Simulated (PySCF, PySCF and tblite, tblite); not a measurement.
**C13H4F3NS2Se: conformers and averaged spectra**

Aim: find the conformers of C13H4F3NS2Se (`N#Cc1cc(-c2ccc(-c3cc(F)c(F)s3)[se]2)sc1F`), weigh them, and average their properties.

Programs: PySCF 2.14.0 with density-fitted response routines of our own, and tblite 0.8.0. All values are computed, except where a source is named. Atoms count from 0 throughout.

### 1 The starting structure

24 atoms, charge 0, multiplicity 1; geometry from: distance geometry.

Bonds of the start (Å): C10–C11 1.36, C10–H23 1.10, C11–C13 1.36, C11–F12 1.38, C13–F14 1.37, C13–S15 1.60, C18–F19 1.36, C1–C2 1.43, C2–C18 1.37, C2–C3 1.37, C3–C4 1.34, C3–H20 1.12, C4–C5 1.65, C4–S17 1.87, C5–C6 1.35, C5–Se16 1.98, C6–C7 1.34, C6–H21 1.11, C7–C8 1.36, C7–H22 1.11, C8–C9 1.66, C8–Se16 2.00, C9–C10 1.35, C9–S15 1.72 and more.

### 2 GFN2-xTB relaxation, conformer 1

Job settings and geometry (Å):

```
{"job": {"xc": "GFN2-xTB", "basis": "xTB", "kind": "relax"}, "charge": 0, "multiplicity": 1}
N      6.727100     0.079700     1.643000
C      5.827100     0.062600     0.879400
C      4.751600     0.026800    -0.068200
C      3.418000     0.035700     0.241500
C      2.575300    -0.001400    -0.795400
C      0.964600    -0.003000    -0.415500
C      0.137100    -0.027300    -1.479100
C     -1.184900    -0.029900    -1.243500
C     -1.606000    -0.013400     0.049600
C     -3.252200    -0.018000     0.264400
C     -3.662900     0.005700     1.545400
C     -5.009500    -0.001500     1.708400
F     -5.641200     0.024500     2.940000
C     -5.695000    -0.028400     0.532800
F     -7.053800    -0.031500     0.383200
S     -4.678700    -0.046000    -0.705100
Se    -0.039500     0.029800     1.285400
S      3.541400    -0.032100    -2.392200
C      4.976200     0.006600    -1.418300
F      6.174500    -0.000500    -2.067700
H      3.069800     0.054400     1.301400
H      0.545100    -0.047000    -2.516500
H     -1.928600    -0.049300    -2.064100
H     -2.967200     0.023100     2.398500
```

Run with:

```bash
$ OMP_NUM_THREADS=1 python ens_run.py task.json out
```

The driver reads the study from task.json and runs its stages one after another.

The log of the run:

```text
step      E/eV     max force
  0   -1536.21157    5.637
  1   -1537.26091   11.951
  2   -1537.06880   11.779
  3   -1538.12988    3.412
  4   -1538.32532    1.738
  5   -1538.47292    2.124
  6   -1538.74231    1.010
  7   -1538.85437    0.895
  8   -1539.11014    1.234
  9   -1539.20437    0.775
 10   -1539.27321    0.404
 11   -1539.30012    0.559
 12   -1539.32762    0.493
 13   -1539.34920    0.353
 14   -1539.37117    0.409
 15   -1539.38809    0.393
 16   -1539.40238    0.389
 17   -1539.41495    0.295
 18   -1539.42360    0.331
 19   -1539.42893    0.267
 20   -1539.43236    0.166
 21   -1539.43444    0.134
 22   -1539.43545    0.072
 23   -1539.43586    0.059
 24   -1539.43617    0.050
 25   -1539.43662    0.059
 26   -1539.43713    0.061
 27   -1539.43771    0.059
 28   -1539.43843    0.059
 29   -1539.43949    0.080
 30   -1539.44096    0.107
 31   -1539.44262    0.103
 32   -1539.44427    0.101
 33   -1539.44624    0.117
 34   -1539.44924    0.171
 35   -1539.45345    0.208
 36   -1539.45724    0.181
 37   -1539.45913    0.087
 38   -1539.45994    0.061
 39   -1539.46049    0.066
 40   -1539.46095    0.059
 41   -1539.46128    0.055
 42   -1539.46155    0.052
 43   -1539.46190    0.063
 44   -1539.46243    0.073
 45   -1539.46300    0.059
 46   -1539.46340    0.058
 47   -1539.46368    0.052
 48   -1539.46399    0.044
 49   -1539.46444    0.058
 50   -1539.46500    0.059
 51   -1539.46547    0.046
 52   -1539.46573    0.029
 53   -1539.46573    0.029
 54   -1539.46579    0.020
 55   -1539.46581    0.139
 56   -1539.46588    0.041
 57   -1539.46591    0.017
 58   -1539.46594    0.011
 59   -1539.46600    0.029
 60   -1539.46603    0.023
 61   -1539.46606    0.014
 62   -1539.46610    0.022
 63   -1539.46614    0.031
 64   -1539.46617    0.022
 65   -1539.46621    0.015
 66   -1539.46624    0.015
 67   -1539.46626    0.023
 68   -1539.46628    0.016
 69   -1539.46629    0.006
 70   -1539.46630    0.009
 71   -1539.46631    0.014
 72   -1539.46632    0.014
 73   -1539.46633    0.008
 74   -1539.46633    0.007
 75   -1539.46634    0.008
 76   -1539.46634    0.007
 77   -1539.46635    0.005
 78   -1539.46635    0.004
 79   -1539.46635    0.007
 80   -1539.46636    0.008
 81   -1539.46636    0.007
 82   -1539.46636    0.004
```

Gain 3.255 eV; displacement 0.32 Å root mean square.

### 3 GFN2-xTB relaxation, conformer 2

Job settings and geometry (Å):

```
{"job": {"xc": "GFN2-xTB", "basis": "xTB", "kind": "relax"}, "charge": 0, "multiplicity": 1}
N     -6.452400     0.067100    -2.559400
C     -5.650400    -0.209000    -1.766300
C     -4.643800    -0.581000    -0.746400
C     -3.358300    -0.215100    -0.835200
C     -2.572300    -0.653900     0.215400
C     -0.984900    -0.250900     0.167500
C     -0.253100    -0.706000     1.226300
C      1.059700    -0.406100     1.256700
C      1.551000     0.322300     0.215700
C      3.035200     0.779100     0.053700
C      4.015900     0.481400     0.937200
C      5.247900     0.952900     0.640600
F      6.353200     0.747600     1.443400
C      5.339800     1.668500    -0.526200
F      6.410900     2.269000    -1.081300
S      3.714300     1.605800    -1.050000
Se     0.211800     0.633900    -0.827600
S     -3.707300    -1.597100     1.329500
C     -4.999200    -1.312400     0.355900
F     -6.190800    -1.803300     0.698000
H     -2.940300     0.377100    -1.649000
H     -0.744800    -1.301400     2.033000
H      1.733000    -0.733100     2.087900
H      3.813000    -0.115500     1.850500
```

The log of the run:

```text
step      E/eV     max force
  0   -1535.65101   10.546
  1   -1538.08905    2.824
  2   -1538.34147    6.414
  3   -1538.53269    3.120
  4   -1538.71196    0.904
  5   -1538.79017    0.580
  6   -1538.90830    0.779
  7   -1538.97847    0.728
  8   -1539.07193    0.606
  9   -1539.12923    0.743
 10   -1539.18787    0.634
 11   -1539.22498    0.458
 12   -1539.25188    0.349
 13   -1539.27088    0.340
 14   -1539.28829    0.378
 15   -1539.30454    0.332
 16   -1539.31630    0.301
 17   -1539.32434    0.215
 18   -1539.33024    0.219
 19   -1539.33462    0.150
 20   -1539.33831    0.164
 21   -1539.34147    0.130
 22   -1539.34405    0.115
 23   -1539.34615    0.116
 24   -1539.34812    0.101
 25   -1539.35028    0.119
 26   -1539.35239    0.110
 27   -1539.35422    0.127
 28   -1539.35614    0.159
 29   -1539.35884    0.170
 30   -1539.36259    0.205
 31   -1539.36661    0.154
 32   -1539.36972    0.103
 33   -1539.37201    0.105
 34   -1539.37423    0.128
 35   -1539.37657    0.135
 36   -1539.37837    0.094
 37   -1539.37944    0.082
 38   -1539.38021    0.070
 39   -1539.38090    0.086
 40   -1539.38150    0.065
 41   -1539.38200    0.054
 42   -1539.38257    0.077
 43   -1539.38343    0.107
 44   -1539.38475    0.118
 45   -1539.38647    0.134
 46   -1539.38832    0.114
 47   -1539.39034    0.125
 48   -1539.39292    0.156
 49   -1539.39585    0.164
 50   -1539.39870    0.137
 51   -1539.40036    0.077
 52   -1539.40124    0.056
 53   -1539.40171    0.049
 54   -1539.40197    0.039
 55   -1539.40197    0.038
 56   -1539.40206    0.034
 57   -1539.40221    0.121
 58   -1539.40223    0.160
 59   -1539.40239    0.053
 60   -1539.40252    0.040
 61   -1539.40274    0.090
 62   -1539.40289    0.070
 63   -1539.40300    0.026
 64   -1539.40309    0.036
 65   -1539.40320    0.069
 66   -1539.40331    0.064
 67   -1539.40338    0.029
 68   -1539.40342    0.018
 69   -1539.40344    0.028
 70   -1539.40346    0.018
 71   -1539.40346    0.005
 72   -1539.40347    0.007
 73   -1539.40347    0.010
 74   -1539.40347    0.007
 75   -1539.40347    0.004
```

Relaxing gained 3.752 eV and moved the atoms by 0.33 Å on average (rms).

### 4 GFN2-xTB relaxation, conformer 3

Job settings and geometry (Å):

```
{"job": {"xc": "GFN2-xTB", "basis": "xTB", "kind": "relax"}, "charge": 0, "multiplicity": 1}
N      6.986100    -0.088700     1.181200
C      6.008500    -0.076300     0.567500
C      4.824100    -0.078900    -0.200600
C      3.561700    -0.038900     0.337300
C      2.591000    -0.048800    -0.590700
C      0.970500    -0.019800    -0.443100
C      0.429600     0.013600     0.803100
C     -0.909900     0.037500     0.881100
C     -1.603800     0.020900    -0.279200
C     -3.256400     0.051600    -0.104500
C     -3.968800     0.042800    -1.254100
C     -5.320700     0.064700    -1.122800
F     -6.191500     0.064800    -2.186600
C     -5.777100     0.096100     0.159000
F     -7.050200     0.133300     0.632200
S     -4.373900     0.097300     1.434700
Se    -0.285600    -0.016200    -1.628400
S      3.153800    -0.091000    -2.350200
C      4.808900    -0.095200    -1.566900
F      5.909400    -0.127800    -2.392800
H      3.334100    -0.018100     1.430300
H      1.072800     0.018300     1.712000
H     -1.439600     0.065500     1.872900
H     -3.484600     0.013100    -2.250500
```

The log of the run:

```text
step      E/eV     max force
  0   -1536.18594    6.252
  1   -1537.90123    3.603
  2   -1538.14499    7.693
  3   -1538.50185    2.178
  4   -1538.65209    1.010
  5   -1538.74895    0.654
  6   -1538.86529    0.908
  7   -1538.96184    0.850
  8   -1539.07860    0.745
  9   -1539.14373    0.917
 10   -1539.19672    0.721
 11   -1539.22775    0.509
 12   -1539.25645    0.361
 13   -1539.28015    0.363
 14   -1539.30037    0.402
 15   -1539.32105    0.280
 16   -1539.33755    0.220
 17   -1539.34692    0.173
 18   -1539.35220    0.146
 19   -1539.35581    0.139
 20   -1539.35908    0.111
 21   -1539.36212    0.135
 22   -1539.36470    0.108
 23   -1539.36662    0.111
 24   -1539.36784    0.083
 25   -1539.36870    0.057
 26   -1539.36958    0.090
 27   -1539.37066    0.116
 28   -1539.37190    0.107
 29   -1539.37318    0.094
 30   -1539.37446    0.088
 31   -1539.37581    0.091
 32   -1539.37722    0.083
 33   -1539.37848    0.075
 34   -1539.37950    0.076
 35   -1539.38047    0.075
 36   -1539.38166    0.097
 37   -1539.38299    0.096
 38   -1539.38413    0.066
 39   -1539.38493    0.081
 40   -1539.38561    0.084
 41   -1539.38650    0.077
 42   -1539.38780    0.083
 43   -1539.38957    0.091
 44   -1539.39172    0.107
 45   -1539.39416    0.137
 46   -1539.39682    0.133
 47   -1539.39929    0.109
 48   -1539.40112    0.098
 49   -1539.40228    0.074
 50   -1539.40299    0.048
 51   -1539.40346    0.045
 52   -1539.40379    0.038
 53   -1539.40379    0.038
 54   -1539.40390    0.033
 55   -1539.40405    0.048
 56   -1539.40405    0.105
 57   -1539.40413    0.026
 58   -1539.40418    0.035
 59   -1539.40422    0.029
 60   -1539.40423    0.009
 61   -1539.40423    0.010
 62   -1539.40424    0.015
 63   -1539.40424    0.008
 64   -1539.40424    0.004
```

Gain 3.218 eV; displacement 0.30 Å root mean square.

### 5 GFN2-xTB relaxation, conformer 4

Job settings and geometry (Å):

```
{"job": {"xc": "GFN2-xTB", "basis": "xTB", "kind": "relax"}, "charge": 0, "multiplicity": 1}
N      6.975300    -0.530700    -0.527900
C      5.971500    -0.061300    -0.165400
C      4.756700     0.528000     0.325600
C      3.521000     0.051900     0.025500
C      2.490900     0.759500     0.594600
C      0.915600     0.363700     0.375800
C      0.497400    -0.687300    -0.351000
C     -0.820000    -0.902000    -0.435500
C     -1.639700    -0.053600     0.203400
C     -3.259600     0.103400     0.389400
C     -3.959600    -0.874000    -0.274600
C     -5.300600    -0.743000    -0.116700
F     -6.204100    -1.605000    -0.679300
C     -5.682500     0.313700     0.641400
F     -6.981200     0.662400     0.944400
S     -4.146800     1.057100     1.109700
Se    -0.439700     1.219000     1.045000
S      2.952300     2.033700     1.468800
C      4.744300     1.653600     1.118600
F      5.793900     2.380600     1.585800
H      3.325500    -0.839300    -0.581600
H      1.223700    -1.362600    -0.855700
H     -1.233500    -1.755600    -1.013400
H     -3.512700    -1.692300    -0.868500
```

The log of the run:

```text
step      E/eV     max force
  0   -1535.66072   14.011
  1   -1538.36712    7.127
  2   -1538.03069   11.452
  3   -1538.77835    2.226
  4   -1538.86298    2.150
  5   -1538.91538    0.946
  6   -1539.00496    0.812
  7   -1539.04813    1.038
  8   -1539.12460    0.935
  9   -1539.16088    0.523
 10   -1539.18874    0.423
 11   -1539.20221    0.435
 12   -1539.21123    0.242
 13   -1539.21845    0.213
 14   -1539.22676    0.272
 15   -1539.23561    0.351
 16   -1539.24448    0.210
 17   -1539.25161    0.162
 18   -1539.25602    0.147
 19   -1539.25869    0.145
 20   -1539.26119    0.141
 21   -1539.26415    0.171
 22   -1539.26718    0.181
 23   -1539.26964    0.118
 24   -1539.27163    0.120
 25   -1539.27368    0.120
 26   -1539.27604    0.184
 27   -1539.27855    0.167
 28   -1539.28129    0.153
 29   -1539.28510    0.175
 30   -1539.29103    0.206
 31   -1539.29884    0.289
 32   -1539.30634    0.231
 33   -1539.31126    0.119
 34   -1539.31363    0.134
 35   -1539.31537    0.147
 36   -1539.31698    0.139
 37   -1539.31836    0.119
 38   -1539.31976    0.126
 39   -1539.32138    0.157
 40   -1539.32314    0.154
 41   -1539.32495    0.103
 42   -1539.32686    0.096
 43   -1539.32897    0.157
 44   -1539.33154    0.184
 45   -1539.33398    0.127
 46   -1539.33563    0.108
 47   -1539.33676    0.090
 48   -1539.33783    0.082
 49   -1539.33856    0.098
 50   -1539.33898    0.069
 51   -1539.33929    0.053
 52   -1539.33955    0.055
 53   -1539.33978    0.046
 54   -1539.34000    0.084
 55   -1539.34020    0.032
 56   -1539.34020    0.032
 57   -1539.34028    0.066
 58   -1539.34046    0.046
 59   -1539.34058    0.030
 60   -1539.34075    0.052
 61   -1539.34095    0.047
 62   -1539.34113    0.038
 63   -1539.34135    0.034
 64   -1539.34158    0.050
 65   -1539.34180    0.042
 66   -1539.34198    0.038
 67   -1539.34212    0.031
 68   -1539.34221    0.028
 69   -1539.34227    0.023
 70   -1539.34231    0.015
 71   -1539.34233    0.014
 72   -1539.34236    0.014
 73   -1539.34238    0.013
 74   -1539.34240    0.011
 75   -1539.34241    0.012
 76   -1539.34242    0.012
 77   -1539.34244    0.012
 78   -1539.34246    0.011
 79   -1539.34248    0.012
 80   -1539.34250    0.010
 81   -1539.34251    0.008
 82   -1539.34252    0.006
 83   -1539.34253    0.006
 84   -1539.34254    0.007
 85   -1539.34254    0.005
 86   -1539.34254    0.003
```

Relaxing gained 3.682 eV and moved the atoms by 0.33 Å on average (rms).

### 6 Shieldings, conformer 1: PBE0/6-31G*

Job settings and geometry (Å):

```
{"job": {"xc": "PBE0", "basis": "6-31G*", "kind": "nmr", "pop": true}, "charge": 0, "multiplicity": 1}
N      6.433039     0.083680     1.805683
C      5.594844     0.061059     1.025598
C      4.549202     0.033325     0.082590
C      3.170789     0.031214     0.417655
C      2.343090     0.002561    -0.670249
C      0.916348    -0.006958    -0.687226
C      0.104051    -0.035140    -1.795233
C     -1.271416    -0.038808    -1.533237
C     -1.620025    -0.013898    -0.204154
C     -2.939668    -0.011534     0.334622
C     -3.312299     0.011127     1.653020
C     -4.709001     0.005408     1.824896
F     -5.296420     0.024786     3.025205
C     -5.392142    -0.021371     0.643930
F     -6.709899    -0.033759     0.471103
S     -4.332529    -0.040658    -0.720434
Se    -0.096650     0.018171     0.898497
S      3.253305    -0.023468    -2.166376
C      4.729334     0.005316    -1.276736
F      5.888209    -0.001349    -1.920818
H      2.810545     0.050958     1.433237
H      0.505566    -0.052803    -2.794840
H     -2.014672    -0.059158    -2.312575
H     -2.615337     0.031061     2.473397
```

The log of the run:

```text
coarse grid: 118216 points
cycle   1  E = -4047.9080501378  dE =  3.644e+00  |g| = 9.278e-01  |ddm| = 6.259e+00
cycle   2  E = -4047.4836547463  dE =  4.244e-01  |g| = 1.667e+00  |ddm| = 2.489e+00
cycle   3  E = -4048.0710255996  dE = -5.874e-01  |g| = 2.865e-01  |ddm| = 1.857e+00
cycle   4  E = -4048.0871785349  dE = -1.615e-02  |g| = 1.294e-01  |ddm| = 3.922e-01
cycle   5  E = -4048.0907616059  dE = -3.583e-03  |g| = 3.394e-02  |ddm| = 1.504e-01
cycle   6  E = -4048.0910173645  dE = -2.558e-04  |g| = 1.266e-02  |ddm| = 5.011e-02
cycle   7  E = -4048.0910543200  dE = -3.696e-05  |g| = 3.941e-03  |ddm| = 1.725e-02
cycle   8  E = -4048.0910583346  dE = -4.015e-06  |g| = 1.084e-03  |ddm| = 5.311e-03
final grid: 249568 points
cycle   9  E = -4048.0912344569  dE =  7.100e-07  |g| = 2.026e-03  |ddm| = 3.681e-03
cycle  10  E = -4048.0912307767  dE =  3.680e-06  |g| = 4.256e-03  |ddm| = 6.650e-03
cycle  11  E = -4048.0912354667  dE = -4.690e-06  |g| = 4.563e-04  |ddm| = 4.687e-03
cycle  12  E = -4048.0912355188  dE = -5.209e-08  |g| = 6.092e-05  |ddm| = 5.126e-04
cycle  13  E = -4048.0912355198  dE = -9.732e-10  |g| = 1.712e-05  |ddm| = 8.540e-05
converged SCF energy = -4048.0912355198

GIAO shielding tensors (ppm)
atom      isotropic    diamagn.    paramagn.     s11        s22        s33       span
  0 N      -15.141     342.327    -357.468   -170.244   -119.016    243.837    414.081
  1 C       94.763     254.212    -159.449     -6.230     -2.338    292.858    299.087
  2 C      103.762     257.566    -153.804     55.339    101.373    154.575     99.236
  3 C       80.936     265.632    -184.697     19.738     74.530    148.539    128.801
  4 C       68.568     260.209    -191.640      6.061     67.869    131.775    125.714
  5 C       54.841     264.631    -209.790     -4.081     45.110    123.493    127.574
  6 C       76.449     261.025    -184.576     16.499     65.500    147.348    130.849
  7 C       79.020     260.288    -181.268     19.346     67.935    149.778    130.432
  8 C       51.632     264.898    -213.265     -7.163     39.505    122.555    129.718
  9 C       74.785     258.899    -184.114      9.276     66.490    148.590    139.314
 10 C       87.797     263.254    -175.457     31.561     77.306    154.524    122.963
 11 C       60.145     256.387    -196.242     24.951     60.973     94.510     69.559
 12 F      338.761     460.807    -122.046    249.851    329.948    436.483    186.632
 13 C       47.408     273.443    -226.035     12.231     47.324     82.669     70.437
 14 F      335.413     455.268    -119.855    276.262    292.720    437.256    160.994
 15 S      414.635    1059.164    -644.529    303.587    461.888    478.429    174.843
 16 Se    1416.269    3007.642   -1591.373   1096.032   1518.848   1633.927    537.895
 17 S      380.142    1058.438    -678.296    284.494    418.738    437.195    152.700
 18 C       25.448     265.308    -239.859    -37.498     40.061     73.783    111.281
 19 F      292.489     453.302    -160.813    205.352    259.351    412.764    207.411
 20 H       25.782      37.661     -11.879     20.213     25.922     31.210     10.997
 21 H       25.687      30.975      -5.288     20.577     26.871     29.614      9.036
 22 H       25.679      30.584      -4.906     20.431     26.982     29.623      9.192
 23 H       25.895      35.829      -9.934     20.633     26.298     30.754     10.121
```

Run time: 2.7 min. Hardware: 1 thread of Intel Xeon Platinum 8488C, shared host; peak memory 2 GiB.

In short: HOMO -5.88 eV, LUMO -2.35 eV; dipole 4.12 D.

(Continued in part 2 of 4.)
